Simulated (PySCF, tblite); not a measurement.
**C2H10GeSSi: geometry, infrared bands and NMR shifts**

What infrared bands and NMR shifts should C2H10GeSSi (`CC[SiH2][GeH2][SH]`) show?

The runs use tblite 0.8.0 and PySCF 2.14.0, with density-fitted response routines of our own; the level of theory stands in each step. All values are computed, except where a source is named. Atoms count from 0, in the outputs and in this text.

## (1) The molecule as given

15 atoms, charge 0, multiplicity 1; geometry from: force field or distance geometry start.

Bonds of the start (Å): C0–C1 1.53, C1–Si2 1.88, Si2–Ge3 2.31, Ge3–S4 2.24, C0–H5 1.13, C0–H6 1.12, C0–H7 1.09, C1–H8 1.08, C1–H9 1.13, Si2–H10 1.47, Si2–H11 1.48, Ge3–H12 1.55, Ge3–H13 1.54, S4–H14 1.43.

## (2) Relaxing the molecule with GFN2-xTB

The job: settings as JSON, then the geometry in Å.

```
{"job": {"kind": "relax", "xc": "GFN2-xTB", "basis": "xTB"}, "charge": 0, "multiplicity": 1}
C     -1.689500    -0.618700     0.399400
C     -1.140100     0.687200    -0.169500
Si     0.323300     0.321900    -1.288500
Ge     1.888600    -0.706300     0.064800
S      1.746900     0.402600     2.009400
H     -2.424000    -1.091700    -0.311000
H     -2.299600    -0.359800     1.305300
H     -0.903900    -1.334700     0.661700
H     -1.915100     1.274200    -0.637000
H     -0.704100     1.227300     0.719200
H     -0.053100    -0.512300    -2.434500
H      0.816100     1.648900    -1.705300
H      1.506900    -2.194800     0.259100
H      3.298500    -0.499100    -0.514900
H      1.544600     1.763300     1.619800
```

Launch:

```
> OMP_NUM_THREADS=1 python probes_run.py task.json out
```

The driver reads the jobs from task.json and runs them one after another.

Output:

```text
step      E/eV     max force
  0    -443.22078    1.801
  1    -443.36428    1.238
  2    -443.45614    0.653
  3    -443.50469    0.856
  4    -443.57923    0.994
  5    -443.63022    0.594
  6    -443.66079    0.520
  7    -443.67890    0.298
  8    -443.69001    0.273
  9    -443.69746    0.188
 10    -443.70405    0.178
 11    -443.71017    0.219
 12    -443.71605    0.210
 13    -443.72016    0.185
 14    -443.72287    0.120
 15    -443.72503    0.120
 16    -443.72672    0.122
 17    -443.72804    0.089
 18    -443.72929    0.103
 19    -443.73099    0.135
 20    -443.73363    0.190
 21    -443.73697    0.178
 22    -443.73995    0.117
 23    -443.74226    0.110
 24    -443.74468    0.137
 25    -443.74790    0.184
 26    -443.75155    0.165
 27    -443.75464    0.135
 28    -443.75686    0.113
 29    -443.75892    0.128
 30    -443.76162    0.142
 31    -443.76461    0.136
 32    -443.76681    0.111
 33    -443.76804    0.084
 34    -443.76905    0.084
 35    -443.77014    0.110
 36    -443.77118    0.124
 37    -443.77210    0.103
 38    -443.77287    0.057
 39    -443.77354    0.062
 40    -443.77404    0.086
 41    -443.77460    0.077
 42    -443.77494    0.043
 43    -443.77520    0.041
 44    -443.77547    0.046
 45    -443.77578    0.061
 46    -443.77615    0.056
 47    -443.77651    0.043
 48    -443.77679    0.042
 49    -443.77703    0.038
 50    -443.77724    0.047
 51    -443.77745    0.040
 52    -443.77763    0.033
 53    -443.77783    0.038
 54    -443.77807    0.053
 55    -443.77837    0.051
 56    -443.77862    0.033
 57    -443.77877    0.035
 58    -443.77886    0.029
 59    -443.77895    0.029
 60    -443.77909    0.028
 61    -443.77919    0.024
 62    -443.77928    0.023
 63    -443.77937    0.026
 64    -443.77951    0.035
 65    -443.77970    0.038
 66    -443.77987    0.039
 67    -443.77999    0.028
 68    -443.78007    0.020
 69    -443.78015    0.022
 70    -443.78026    0.030
 71    -443.78039    0.031
 72    -443.78052    0.024
 73    -443.78063    0.024
 74    -443.78071    0.022
 75    -443.78078    0.026
 76    -443.78084    0.021
 77    -443.78089    0.026
 78    -443.78095    0.019
 79    -443.78104    0.034
 80    -443.78115    0.039
 81    -443.78128    0.032
 82    -443.78139    0.029
 83    -443.78148    0.024
 84    -443.78156    0.028
 85    -443.78165    0.024
 86    -443.78175    0.023
 87    -443.78184    0.026
 88    -443.78192    0.026
 89    -443.78200    0.026
 90    -443.78208    0.032
 91    -443.78215    0.029
 92    -443.78221    0.027
 93    -443.78225    0.020
 94    -443.78230    0.019
 95    -443.78236    0.026
 96    -443.78244    0.025
 97    -443.78249    0.013
 98    -443.78251    0.009
```

The steps of the relaxation: (not every step is listed)

| step | energy from step 0 (eV) | largest force (eV/Å) |
| --- | --- | --- |
| 0 | 0.0000 | 1.8013 |
| 1 | -0.1435 | 1.2385 |
| 2 | -0.2354 | 0.6533 |
| 3 | -0.2839 | 0.8556 |
| 4 | -0.3585 | 0.9940 |
| 5 | -0.4094 | 0.5939 |
| 6 | -0.4400 | 0.5199 |
| 7 | -0.4581 | 0.2978 |
| 8 | -0.4692 | 0.2728 |
| 16 | -0.5059 | 0.1224 |
| 24 | -0.5239 | 0.1373 |
| 32 | -0.5460 | 0.1112 |
| 40 | -0.5533 | 0.0865 |
| 48 | -0.5560 | 0.0419 |
| 56 | -0.5578 | 0.0329 |
| 64 | -0.5587 | 0.0345 |
| 72 | -0.5597 | 0.0242 |
| 80 | -0.5604 | 0.0389 |
| 88 | -0.5611 | 0.0255 |
| 93 | -0.5615 | 0.0205 |
| 94 | -0.5615 | 0.0192 |
| 95 | -0.5616 | 0.0257 |
| 96 | -0.5617 | 0.0250 |
| 97 | -0.5617 | 0.0134 |
| 98 | -0.5617 | 0.0094 |

Distances of close pairs at the start and the end, largest changes first:

```csv
bond,before (Å),after (Å),change (Å)
S4–H14,1.430,1.326,-0.104
Si2–Ge3,2.311,2.370,+0.060
C0–H5,1.126,1.088,-0.038
C1–H9,1.128,1.093,-0.035
C0–H6,1.122,1.089,-0.034
Ge3–H12,1.549,1.517,-0.032
C1–Si2,1.878,1.903,+0.025
Ge3–S4,2.243,2.228,-0.015
```

The end geometry stands in the next job.

## (3) Infrared spectrum with GFN2-xTB

The job: settings as JSON, then the geometry in Å.

```
{"job": {"kind": "ir", "xc": "GFN2-xTB", "basis": "xTB"}, "charge": 0, "multiplicity": 1}
C     -1.808536    -0.588364     0.420314
C     -1.316630     0.707704    -0.215268
Si     0.233939     0.430175    -1.282708
Ge     1.893310    -0.610545     0.052223
S      2.052809     0.185465     2.126590
H     -2.087503    -1.312107    -0.343065
H     -2.677148    -0.407600     1.051264
H     -1.027636    -1.028703     1.041864
H     -2.115843     1.146289    -0.814341
H     -1.090212     1.425347     0.576863
H     -0.064446    -0.447832    -2.415749
H      0.746411     1.712864    -1.779305
H      1.732396    -2.094097     0.324152
H      3.310764    -0.555750    -0.509530
H      2.213913     1.445143     1.744783
```

Output:

```text
mode    cm-1     km/mol
  1      27.8      0.22
  2      63.1      0.27
  3      72.0      2.29
  4     122.8     10.76
  5     141.5     31.60
  6     228.4      0.28
  7     270.1      5.44
  8     300.3     29.47
  9     327.9     28.70
 10     387.1     19.86
 11     436.3     15.04
 12     548.3     31.57
 13     569.4     11.09
 14     619.5    475.55
 15     641.6     82.55
 16     709.3     97.04
 17     735.2    221.39
 18     749.9    158.78
 19     771.9    165.87
 20     869.9    227.99
 21     974.1     18.35
 22    1015.3      5.46
 23    1071.8      9.74
 24    1232.9      3.57
 25    1277.4      1.61
 26    1418.2      2.78
 27    1473.0      2.22
 28    1495.9      1.65
 29    1508.4      3.00
 30    1797.0    466.53
 31    1897.7    483.24
 32    2213.3    299.52
 33    2244.1    311.14
 34    2429.2    127.05
 35    2958.5     31.04
 36    2979.5     11.43
 37    2992.7     60.71
 38    3019.5     33.40
 39    3027.9     26.75
```

Which atoms move in the most intense modes:

```
cm⁻¹  km/mol                                 atoms
 620   475.6          H13 48 %, H10 21 %, H11 18 %
 735   221.4  H14 30 %, H8 15 %, H12 14 %, H9 13 %
 772   165.9          H11 32 %, H10 28 %, H12 11 %
 870   228.0                    H12 49 %, H13 44 %
1797   466.5                    H13 84 %, H12 15 %
1898   483.2                    H12 84 %, H13 15 %
2213   299.5                              H11 97 %
2244   311.1                              H10 96 %
```

## (4) NMR shieldings: PBE0/pcSseg-1

Same as in step 3 but for these lines:

```diff
@@ -1,2 +1,2 @@
-{"job": {"kind": "ir", "xc": "GFN2-xTB", "basis": "xTB"}, "charge": 0, "multiplicity": 1}
+{"job": {"kind": "nmr", "xc": "PBE0", "basis": "pcSseg-1"}, "charge": 0, "multiplicity": 1}
 C     -1.808536    -0.588364     0.420314
```

Method: GIAO PBE0/pcSseg-1 NMR shielding, non-relativistic, gas phase.

Output:

```text
coarse grid: 55224 points
cycle   1  E = -2845.9823852497  dE = -5.326e-01  |g| = 9.150e-01  |ddm| = 3.472e+00
cycle   2  E = -2845.9401803367  dE =  4.220e-02  |g| = 9.707e-01  |ddm| = 1.152e+00
cycle   3  E = -2846.0588732521  dE = -1.187e-01  |g| = 9.589e-02  |ddm| = 7.763e-01
cycle   4  E = -2846.0608347125  dE = -1.961e-03  |g| = 2.476e-02  |ddm| = 1.324e-01
cycle   5  E = -2846.0610244587  dE = -1.897e-04  |g| = 4.208e-03  |ddm| = 3.422e-02
cycle   6  E = -2846.0610281419  dE = -3.683e-06  |g| = 1.238e-03  |ddm| = 4.437e-03
final grid: 112848 points
cycle   7  E = -2846.0610509982  dE =  2.521e-08  |g| = 1.381e-03  |ddm| = 3.074e-03
cycle   8  E = -2846.0610508461  dE =  1.521e-07  |g| = 1.677e-03  |ddm| = 2.939e-03
cycle   9  E = -2846.0610515027  dE = -6.566e-07  |g| = 1.484e-04  |ddm| = 1.515e-03
cycle  10  E = -2846.0610515054  dE = -2.720e-09  |g| = 1.077e-05  |ddm| = 1.094e-04
cycle  11  E = -2846.0610515054  dE = -3.547e-11  |g| = 2.776e-06  |ddm| = 1.364e-05
converged SCF energy = -2846.0610515054

GIAO shielding tensors (ppm)
atom      isotropic    diamagn.    paramagn.     s11        s22        s33       span
  0 C      173.914     248.388     -74.474    166.282    169.189    186.270     19.989
  1 C      183.307     252.011     -68.704    174.885    182.897    192.139     17.254
  2 Si     410.230     880.490    -470.260    368.500    399.546    462.645     94.145
  3 Ge    1524.705    2758.724   -1234.019   1359.289   1521.343   1693.482    334.194
  4 S      807.190    1057.440    -250.249    696.656    738.902    986.013    289.357
  5 H       30.756      30.224       0.532     26.642     28.350     37.276     10.634
  6 H       30.177      28.894       1.283     25.093     27.021     38.418     13.325
  7 H       30.468      31.662      -1.195     24.445     31.820     35.137     10.692
  8 H       30.694      29.826       0.868     25.233     28.260     38.588     13.355
  9 H       30.649      31.876      -1.227     26.929     28.581     36.437      9.508
 10 H       27.751      29.142      -1.391     24.000     25.516     33.737      9.737
 11 H       27.590      29.104      -1.514     23.569     25.529     33.672     10.103
 12 H       27.122      29.865      -2.743     21.143     22.058     38.165     17.022
 13 H       26.811      28.963      -2.152     18.975     22.348     39.109     20.134
 14 H       32.366      30.781       1.585     23.421     29.015     44.663     21.242
```

Run time: 26 s. Hardware: 1 thread of AMD EPYC 9R45, shared host; peak memory 0.77 GiB.

The references, computed at this level on geometries of the same kind, shield at (ppm): ¹H TMS 31.72, ¹³C TMS 186.9, ²⁹Si TMS 349.2, ³³S CS2 504, ⁷³Ge GeMe4 1331. Their shielding less the atom's gives the shift. The references are single molecules in the gas phase. Atoms listed in one row are averaged.

| atoms | environment | σ (ppm) | δ (ppm) |
| --- | --- | --- | --- |
| C0 | methyl carbon | 173.9 | 13.0 |
| C1 | sp3 CH2 bonded to Si | 183.3 | 3.6 |
| H12, H13 | hydrogen on a germanium bonded to S, Si | 26.97 | 4.75 |
| H10, H11 | hydrogen on a silicon bonded to C, Ge | 27.67 | 4.05 |
| H5, H6, H7 | hydrogen on a methyl carbon | 30.47 | 1.25 |
| H8, H9 | hydrogen on an sp3 CH2 bonded to Si | 30.67 | 1.05 |
| H14 | hydrogen on a sulfur bonded to Ge | 32.37 | -0.65 |
| Si2 | silicon bonded to C, Ge, 2 H | 410.2 | -61.1 |
| Ge3 | germanium bonded to S, Si, 2 H | 1525 | -194 |
| S4 | sulfur bonded to Ge, H | 807 | -303 |

Charges from the same density, by scheme (e):

```
atoms  Mulliken    IAO  Hirshfeld  ESP fit
   C0     -0.30  -0.41      -0.12    -0.39
   C1     -0.56  -0.52      -0.15    -0.09
  Si2      0.52   0.48       0.26     0.23
  Ge3     -0.17   0.28       0.21     0.17
   S4     -0.29  -0.31      -0.15    -0.35
```

Mayer bond orders: C0–C1 1.05, C1–Si2 0.93, Si2–Ge3 0.85, Ge3–S4 1.03.

Orbitals, density, ELF and potential are computed afterwards from the orbital file.

Frontier orbitals at PBE0/pcSseg-1, with the share of their density that lies nearest to each atom:

```csv
orbital,energy (eV),lies on
HOMO,-7.06,"S4 69 %; H13, H14 about 8 % each"
LUMO,-0.42,Ge3 23 %; S4 20 %; H10 13 %
```

ELF in a plane through or near 4 of the atoms.

Values, 10 rows by 14 columns:
```
0.00 0.00 0.00 0.00 0.00 0.00 0.00 0.00 0.00 0.00 0.00 0.00 0.00 0.00
0.00 0.00 0.00 0.00 0.00 0.00 0.01 0.03 0.01 0.00 0.00 0.00 0.00 0.00
0.00 0.00 0.00 0.00 0.00 0.03 0.28 0.84 0.72 0.03 0.00 0.00 0.00 0.00
0.00 0.00 0.58 0.85 0.15 0.29 0.32 0.60 0.71 0.02 0.00 0.00 0.00 0.00
0.00 0.07 1.00 1.00 0.40 0.44 0.78 0.14 0.33 0.06 0.01 0.00 0.00 0.00
0.00 0.01 0.37 0.66 0.54 0.55 0.47 0.05 0.36 0.69 0.38 0.02 0.00 0.00
0.00 0.00 0.03 0.18 0.33 0.27 0.04 0.78 0.99 0.48 0.88 0.31 0.00 0.00
0.00 0.00 0.08 0.34 0.25 0.13 0.01 0.33 0.92 0.16 0.78 0.09 0.00 0.00
0.00 0.00 0.00 0.05 0.07 0.04 0.00 0.00 0.00 0.00 0.00 0.00 0.00 0.00
0.00 0.00 0.00 0.00 0.00 0.00 0.00 0.00 0.00 0.00 0.00 0.00 0.00 0.00
```
The map spans 11.7 Å across and 9.8 Å up, centred on the molecule. Atoms in the plane (x, y in Å): C0 (1.7, -0.8), Ge3 (-1.9, 0.0), H7 (0.9, -1.4), H13 (-3.2, 0.7).

log10 of the density (e/Å³) in the same plane.

Ten even steps from '0' (-4.0) to '9' (2.0):
```
0000000000000000000000000000
0000000000011111100000000000
0000000000112222211000000000
0000000011233343321100000000
0000011122334554432100000000
0001223333445666543210000000
0012334444455666543221000000
0023455555556665544322100000
0123456666666555554432100000
0123456689865555555543210000
0013445689865445566654210000
0012344566654445678654321000
0012334555544456776654321000
0002334455443445655554320000
0001234444433334444443210000
0001223333332222332222100000
0000122333221111111111000000
0000001111110000000000000000
0000000000000000000000000000
0000000000000000000000000000
```
The map spans 11.7 Å across and 9.8 Å up, centred on the molecule. Atoms in the plane (x, y in Å): C0 (1.7, -0.8), Ge3 (-1.9, 0.0), H7 (0.9, -1.4), H13 (-3.2, 0.7).

On the surface of density 0.002 e/bohr³ the electrostatic potential runs from -0.97 V near S4 to 1.23 V near H14.

## (5) Outcome

```
                                                              quantity                              value
                             strongest single infrared mode (GFN2-xTB)              1898 cm⁻¹, 483 km/mol
                                          zero-point energy (GFN2-xTB)                      65.2 kcal/mol
                                ¹³C shifts against TMS (PBE0/pcSseg-1)                      13.0, 3.6 ppm
¹H shifts against TMS (PBE0/pcSseg-1, means over atoms taken as alike)  4.75, 4.05, 1.25, 1.05, -0.65 ppm
                               ²⁹Si shifts against TMS (PBE0/pcSseg-1)                          -61.1 ppm
                             ⁷³Ge shifts against GeMe4 (PBE0/pcSseg-1)                           -194 ppm
                                ³³S shifts against CS2 (PBE0/pcSseg-1)                           -303 ppm
                                 surface potential, least and greatest                 -0.97 V and 1.23 V
```

**Reading.** Over 98 steps the energy fell by 0.562 eV; of the close pairs, S4–H14 changed most, 1.430 to 1.326 Å. No mode is imaginary among the 39: a minimum at this level. The strongest single mode, at 1898 cm⁻¹, moves mainly H12. GFN2-xTB is a fitted tight-binding method: band positions and strengths are rough. Its intensities can rank the bands wrongly. At PBE0/pcSseg-1: Shielding is most anisotropic at Ge3 (span 334 ppm, paramagnetic term -1234 ppm). At PBE0/pcSseg-1, counted by nearest atom on the grid, the HOMO lies on S4 69 %; H13, H14 about 8 % each, the LUMO on Ge3 23 %; S4 20 %. Spin-orbit coupling is left out, which matters for shieldings and couplings at and beside the heavy atoms.
